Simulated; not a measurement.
# Trajectory cell Cs8Pb8Cl24 of perovskite CsPbCl3, uniform strain +0.6 %, part 2 of 3

PAW. The steps go on from the part before.

### 3 PBE on the final geometry

Contents of in.yaml:

```yaml
crystal:
  lattice:
    - [11.301744, 0.000000, 0.000000]
    - [0.000000, 11.301744, 0.000000]
    - [0.000000, 0.000000, 11.301744]
  atoms:
    - { symbol: Cs, position: [0.981212, 0.991971, 0.065333] }
    - { symbol: Cs, position: [0.063013, 0.033983, 0.489904] }
    - { symbol: Cs, position: [0.996943, 0.473012, 0.967858] }
    - { symbol: Cs, position: [0.966417, 0.528293, 0.510255] }
    - { symbol: Cs, position: [0.523024, 0.932018, 0.009575] }
    - { symbol: Cs, position: [0.479751, 0.995986, 0.441907] }
    - { symbol: Cs, position: [0.455048, 0.509598, 0.025822] }
    - { symbol: Cs, position: [0.493777, 0.469885, 0.557898] }
    - { symbol: Pb, position: [0.295101, 0.258016, 0.270388] }
    - { symbol: Pb, position: [0.260186, 0.254823, 0.780913] }
    - { symbol: Pb, position: [0.233578, 0.765396, 0.277600] }
    - { symbol: Pb, position: [0.244860, 0.753548, 0.773411] }
    - { symbol: Pb, position: [0.770052, 0.289550, 0.220412] }
    - { symbol: Pb, position: [0.761521, 0.217389, 0.742826] }
    - { symbol: Pb, position: [0.711008, 0.775798, 0.282541] }
    - { symbol: Pb, position: [0.748896, 0.722854, 0.761332] }
    - { symbol: Cl, position: [0.229939, 0.178159, 0.020098] }
    - { symbol: Cl, position: [0.225308, 0.396134, 0.476587] }
    - { symbol: Cl, position: [0.268857, 0.796619, 0.026472] }
    - { symbol: Cl, position: [0.202978, 0.725633, 0.536872] }
    - { symbol: Cl, position: [0.712482, 0.180335, 0.981906] }
    - { symbol: Cl, position: [0.762485, 0.276074, 0.461825] }
    - { symbol: Cl, position: [0.805845, 0.792470, 0.005070] }
    - { symbol: Cl, position: [0.794462, 0.768358, 0.504506] }
    - { symbol: Cl, position: [0.990177, 0.212505, 0.221028] }
    - { symbol: Cl, position: [0.041594, 0.319064, 0.733838] }
    - { symbol: Cl, position: [0.970870, 0.747048, 0.268665] }
    - { symbol: Cl, position: [0.011889, 0.670041, 0.779607] }
    - { symbol: Cl, position: [0.487841, 0.187684, 0.218915] }
    - { symbol: Cl, position: [0.487802, 0.199976, 0.661649] }
    - { symbol: Cl, position: [0.500897, 0.688639, 0.289028] }
    - { symbol: Cl, position: [0.513593, 0.803836, 0.733171] }
    - { symbol: Cl, position: [0.192159, 0.050219, 0.249835] }
    - { symbol: Cl, position: [0.176684, 0.016938, 0.787482] }
    - { symbol: Cl, position: [0.192285, 0.527607, 0.190776] }
    - { symbol: Cl, position: [0.296916, 0.516261, 0.772389] }
    - { symbol: Cl, position: [0.692422, 0.015805, 0.272590] }
    - { symbol: Cl, position: [0.743968, 0.986657, 0.686481] }
    - { symbol: Cl, position: [0.797709, 0.524157, 0.180641] }
    - { symbol: Cl, position: [0.738964, 0.470206, 0.755398] }
kpoints:
  mp_grid: { grid: [1, 1, 1] }
hamiltonian:
  xc: pbe
scf:
  occupations: { method: fermi_dirac, width: 0.01 }
output:
  forces: true
  eigenvalues: true
  populations: true
  eigenstates: { kpoints: [[0, 0, 0]], e_range: [-6.0, 6.0], localisation: true }
```

On the command line:

```sh
$ dft run in.yaml --threads 2 --pin off --max-ram 20900MiB --runs-dir r --events-out ev --progress --plain
```

The program printed:

```text
Pseudopotentials: kind: paw
Functional definition: PBE
  parameter kappa = 0.804
  parameter beta = 0.06672455060314922
  exchange = pbe_x(kappa = kappa, mu = beta*pi^2/3)
  correlation = pbe_c(beta = beta)
Crystal: 40 atoms, lattice volume = 1443.565 Å³
Basis set: ecut = 420 eV, 28257 PW (Γ), exchange–correlation on 160×160×160 points (8 copies of the dense FFT grid, shifted against one another)
Bands: 216, of which v1, the nominal top of the filled ones, is band 176 counted from 1 (175 counted from 0)
Symmetry: 1 space group operations
Space group: P1 (ITA 1), of the structure as read, at distance tolerance 1.1e-4 Å
k-points: 1
Non-local potential: Cs, projectors of the file, l = 0: 3, l = 1: 2, l = 2: 2, l = 3: 2
Non-local potential: Pb, projectors of the file, l = 0: 2, l = 1: 2, l = 2: 2, l = 3: 2
Non-local potential: Cl, projectors of the file, l = 0: 2, l = 1: 2, l = 2: 2
PAW form: soft (Blöchl's): semilocal exchange-correlation on the pseudo side does not see the compensation charge
PAW one-centre angular grid: Cs, 194 points (default); XC on 64 Gauss nodes
PAW one-centre angular grid: Pb, 590 points (default); XC on 64 Gauss nodes
PAW one-centre angular grid: Cl, 110 points (default); XC on 64 Gauss nodes
Initial density: superposition of atomic densities (neutral atoms: chi_scale 0, normalization atom), corrected by the library's trained network
Initial wavefunctions: pseudopotential atomic-orbital guess
Functional: x = pbe(κ = 0.804, μ = 0.2195149727645171), c = pbe(β = 0.06672455060314922)
SCF iter   1: F=—  HF=-166579.115897 eV  |F-HF|=—  |Δ(HF+E_count)|=         —  Δρ=2.13e-3  dr2=9.54e-2  ethr=1.77e-3  ⟨swp⟩=8.0  Hψ=1043  notcnv=0  defer=15
preconditioner: auto → Resta (q_TF=auto, 2.156 Å⁻¹)  ε∞=3.0  [insulator: Δε(μ)=2.818 eV  Ē_g=12.704 eV  σ=0.010 eV  W_gap=1.00  n_scr=250 (ndim 8)  ℏωp=17.9 eV  f_vac=0.124  D(μ)=0.00/eV (n_scr^D=0)  ε∞_Penn≈3.0]
SCF iter   2: F=—  HF=-166579.094542 eV  |F-HF|=—  |Δ(HF+E_count)|=   2.14e-2  Δρ=9.22e-4  dr2=1.48e-2  ethr=2.71e-5  ⟨swp⟩=3.0  Hψ=432  notcnv=0  defer=33
SCF iter   3: F=—  HF=-166579.092990 eV  |F-HF|=—  |Δ(HF+E_count)|=   1.55e-3  Δρ=2.72e-4  dr2=1.75e-3  ethr=4.19e-6  ⟨swp⟩=3.0  Hψ=362  notcnv=0  defer=33
SCF iter   4: F=—  HF=-166579.093165 eV  |F-HF|=—  |Δ(HF+E_count)|=   1.75e-4  Δρ=6.86e-5  dr2=1.34e-4  ethr=4.97e-7  ⟨swp⟩=2.0  Hψ=294  notcnv=0  defer=33
SCF iter   5: F=—  HF=-166579.093163 eV  |F-HF|=—  |Δ(HF+E_count)|=   1.43e-6  Δρ=2.45e-5  dr2=1.60e-5  ethr=3.81e-8  ⟨swp⟩=2.0  Hψ=359  notcnv=0  defer=33
SCF iter   6: F=—  HF=-166579.091790 eV  |F-HF|=—  |Δ(HF+E_count)|=   1.37e-3  Δρ=7.75e-6  dr2=1.54e-6  ethr=4.55e-9  ⟨swp⟩=2.0  Hψ=366  notcnv=0  defer=33
SCF iter   7: F=—  HF=-166579.091791 eV  |F-HF|=—  |Δ(HF+E_count)|=   8.26e-7  Δρ=2.70e-6  dr2=1.75e-7  ethr=4.38e-10  ⟨swp⟩=2.0  Hψ=351  notcnv=0  defer=33
SCF iter   8: F=-166579.091791 eV  HF=-166579.091791 eV  |F-HF|=2.91e-10  |Δ(HF+E_count)|=   1.69e-7  Δρ=9.78e-7  dr2=2.61e-8  ethr=2.84e-11  ⟨swp⟩=17.0  Hψ=1293  notcnv=0
SCF 1 converged in 8 iterations: F = -166579.091791 eV  dr2 = 2.61e-8
NSCF: frozen V_eff on 1 k-points
SCF converged after 8 iterations
Free energy (F): -166579.091791 eV
Harris-Foulkes:  -166579.091791 eV  (|F-HF|=2.91e-10)
Internal energy: -166579.091791 eV  (E = F + TS)
E sigma→0 (E₀):  -166579.091791 eV
Fermi energy:    4.163477 eV
--- Per-component energies (eV) ---
  E_band       = -1948.568801
  E_kinetic    = 7310.292893
  E_local      = -21512.586877  (includes V_loc(G=0)·N_el)
  E_nonlocal   = 3726.625950
  E_hartree    = 8131.931772
  E_xc         = -5746.023925
  E_vxc        = -5014.665209  (∫ρ·V_xc dr)
  E_paw        = -139574.677607  (= ΣΔE_a)
  E_vpaw       = -2722.100821  (= ΣTr[D̂ρ^β])
  E_aug_tail   = 0.002532  (compensation charges beyond the density's cutoff)
  E_ewald      = -18914.656528
  E_smearing   = -0.000000  (= −TS)
  E_closure    = 0.000000  (closes the sum)
  Σ components = -166579.091791   (vs F -166579.091791, Δ=0.00e0)
--- Forces (eV/Å), atoms counted from 1 ---
  atom   1  Cs     0.19047257    -0.22890860    -0.66630534
  atom   2  Cs    -0.75684435    -0.02415964     0.68944263
  atom   3  Cs    -0.01429889    -0.12633229     0.68573060
  atom   4  Cs     0.09795442    -0.22335040    -0.21586113
  atom   5  Cs     0.17646702     0.48548067    -0.12080548
  atom   6  Cs    -0.11952097    -0.15235417     0.83657693
  atom   7  Cs     0.08353417     0.00260631     0.11428343
  atom   8  Cs     0.20052240     0.31246344    -0.25606263
  atom   9  Pb    -2.76426079     1.81289983    -0.10165384
  atom  10  Pb     0.21636641    -0.71045756     0.42205873
  atom  11  Pb    -0.82003816    -0.81328075    -0.49950772
  atom  12  Pb    -0.06792097     0.45541466    -0.03542453
  atom  13  Pb    -0.21042889    -0.16138927     0.21261111
  atom  14  Pb    -0.07300128    -0.39800623    -0.00831292
  atom  15  Pb     1.86962390     0.13165646    -0.57296563
  atom  16  Pb     0.27654171     0.60289206     0.24254110
  atom  17  Cl     0.42104387     0.99516833    -0.50975888
  atom  18  Cl     0.27486222    -0.56118811     0.19182679
  atom  19  Cl     0.02200286    -0.07224949     0.45429662
  atom  20  Cl     0.04015960     0.23657584    -0.65480078
  atom  21  Cl    -0.02310565    -0.06128491    -0.41049723
  atom  22  Cl    -0.03455352     0.16613603     0.37891502
  atom  23  Cl    -0.82153972    -0.46910590    -0.51231752
  atom  24  Cl    -0.20401355    -0.14658751     0.55080958
  atom  25  Cl    -0.49334674     1.00817462     0.35455379
  atom  26  Cl    -0.75497740    -0.35771416    -0.34809832
  atom  27  Cl     1.16016379     0.34694601     0.02874668
  atom  28  Cl    -0.08518198     0.42282884    -0.29176828
  atom  29  Cl     2.16293121    -0.38398885    -0.61560637
  atom  30  Cl     0.35899462    -0.06800067     0.11228166
  atom  31  Cl    -1.59535041    -0.60125889     0.12324187
  atom  32  Cl    -0.23043284    -0.27034916    -0.00319810
  atom  33  Cl     0.87396519    -1.63649889     0.64478427
  atom  34  Cl    -0.19372001    -0.09543959    -0.53389434
  atom  35  Cl     0.44874113     0.44733919     0.11724474
  atom  36  Cl     0.25506102    -0.14462336     0.37832533
  atom  37  Cl     0.54335998    -0.28189454    -0.22728842
  atom  38  Cl     0.18376922     0.21644380    -0.05533681
  atom  39  Cl    -0.26933740    -0.05856190     0.02664994
  atom  40  Cl    -0.32464473     0.40396961     0.07451444
  max |Σ_I F_I| component: 2.90e-5 eV/Å
--- Band table (eV) ---
  k-point 0: bands = ["-18.0140", "-17.6440", "-17.5191", "-17.3219", "-17.1742", "-16.7706", "-16.6036", "-16.5378", "-13.7311", "-13.7060", "-13.7023", "-13.6822", "-13.6698", "-13.4905", "-13.4571", "-13.4408", "-13.4111", "-13.4004", "-13.3961", "-13.3879", "-13.3706", "-13.3501", "-13.3357", "-13.3141", "-13.2561", "-13.1940", "-13.1787", "-13.1675", "-13.1500", "-13.1399", "-13.0982", "-13.0772", "-13.0738", "-13.0712", "-13.0661", "-13.0555", "-13.0552", "-13.0455", "-13.0318", "-13.0226", "-13.0113", "-13.0042", "-12.9618", "-12.9328", "-12.9019", "-12.8137", "-12.7951", "-12.7791", "-11.6061", "-11.4789", "-11.1561", "-11.1413", "-11.0336", "-10.9267", "-10.8473", "-10.8374", "-10.7852", "-10.7455", "-10.7118", "-10.6556", "-10.6125", "-10.5710", "-10.5278", "-10.4460", "-10.3749", "-10.3202", "-10.3042", "-10.2647", "-10.2304", "-10.0988", "-10.0898", "-9.8299", "-5.0100", "-4.9138", "-4.8449", "-4.7843", "-4.7036", "-4.6406", "-4.5510", "-4.5200", "-4.4642", "-4.4208", "-4.3708", "-4.3409", "-4.3197", "-4.2477", "-4.2036", "-4.1662", "-4.1586", "-4.0947", "-4.0651", "-4.0350", "-4.0023", "-3.9034", "-3.7567", "-3.6978", "-3.6544", "-3.5984", "-3.5240", "-3.4975", "-3.4913", "-3.4758", "-3.4620", "-3.4096", "-0.7347", "-0.6991", "-0.5978", "-0.5261", "-0.4168", "-0.2751", "-0.2393", "-0.2288", "-0.1424", "-0.0859", "0.0132", "0.0907", "0.1826", "0.2322", "0.3423", "0.3776", "0.5671", "0.6049", "0.6429", "0.6801", "0.7332", "0.8026", "0.8244", "0.8444", "0.8599", "0.9172", "0.9204", "0.9700", "1.0217", "1.0320", "1.0587", "1.0805", "1.0955", "1.1287", "1.1743", "1.1796", "1.2127", "1.2268", "1.2404", "1.2677", "1.3019", "1.3433", "1.3730", "1.4024", "1.4165", "1.4476", "1.4594", "1.5127", "1.5306", "1.5667", "1.5867", "1.6337", "1.6476", "1.6757", "1.6945", "1.7344", "1.8033", "1.8488", "1.8821", "1.9111", "1.9469", "1.9674", "2.0128", "2.0938", "2.1806", "2.2958", "2.3156", "2.3471", "2.4891", "2.6321", "2.7528", "2.7697", "5.5556", "5.6464", "5.7467", "5.7919", "5.8985", "5.9814", "5.9978", "6.1284", "6.2398", "6.2894", "6.4801", "6.6060", "6.7902", "7.1704", "7.2294", "7.3830", "7.5896", "7.9073", "7.9208", "8.0467", "8.1200", "8.1896", "8.2785", "8.3121", "8.4591", "8.5025", "8.6024", "8.6296", "8.6951", "8.8525", "8.8811", "8.9605", "9.0120", "9.0906", "9.1220", "9.2255", "9.2535", "9.3152", "9.3621", "9.4115"]
--- Löwdin populations: 40 sites ---
  site symbol       q [e]
     0     Cs      8.1990
     1     Cs      8.1802
     2     Cs      8.1974
     3     Cs      8.2093
     4     Cs      8.1891
     5     Cs      8.1784
     6     Cs      8.1725
     7     Cs      8.1954
     8     Pb     13.2661
     9     Pb     13.2232
    10     Pb     13.1973
    11     Pb     13.1817
    12     Pb     13.2615
    13     Pb     13.1536
    14     Pb     13.2545
    15     Pb     13.1817
    16     Cl      7.4494
    17     Cl      7.5842
    18     Cl      7.5053
    19     Cl      7.4708
    20     Cl      7.4758
    21     Cl      7.5032
    22     Cl      7.5297
    23     Cl      7.4113
    24     Cl      7.4547
    25     Cl      7.4595
    26     Cl      7.4733
    27     Cl      7.4897
    28     Cl      7.3803
    29     Cl      7.5499
    30     Cl      7.4585
    31     Cl      7.5085
    32     Cl      7.4362
    33     Cl      7.5072
    34     Cl      7.4961
    35     Cl      7.4864
    36     Cl      7.4962
    37     Cl      7.4454
    38     Cl      7.4797
    39     Cl      7.4917
  spilling = 0.003454 (of n_electrons = 352.000000)
```

It took 23 s on 2 threads of AMD EPYC 7R13, shared host; peak memory 2 GiB.

At the Γ point alone the filled levels end at 2.770 eV and the empty ones begin at 5.556 eV, a spacing of 2.79 eV.

The states next to the gap (eigenstates.tsv), from the top filled level:

```csv
level (eV),spin,filling,atoms sharing it,main element,its share,largest atom
-0.28,both,2.00,19.5,Cl,0.81,–
-0.14,both,2.00,18.0,Cl,0.78,Cl34 (0.11)
-0.02,both,2.00,7.8,Cl,0.81,Cl18 (0.29)
0.00,both,2.00,22.6,Cl,0.78,–
2.79,both,0.00,13.6,Pb,0.59,Pb14 (0.19)
2.88,both,0.00,10.9,Pb,0.60,Pb11 (0.19)
2.98,both,0.00,9.0,Pb,0.58,Pb11 (0.28)
3.02,both,0.00,10.6,Pb,0.60,Pb11 (0.24)
```

(Continued in part 3 of 3.)
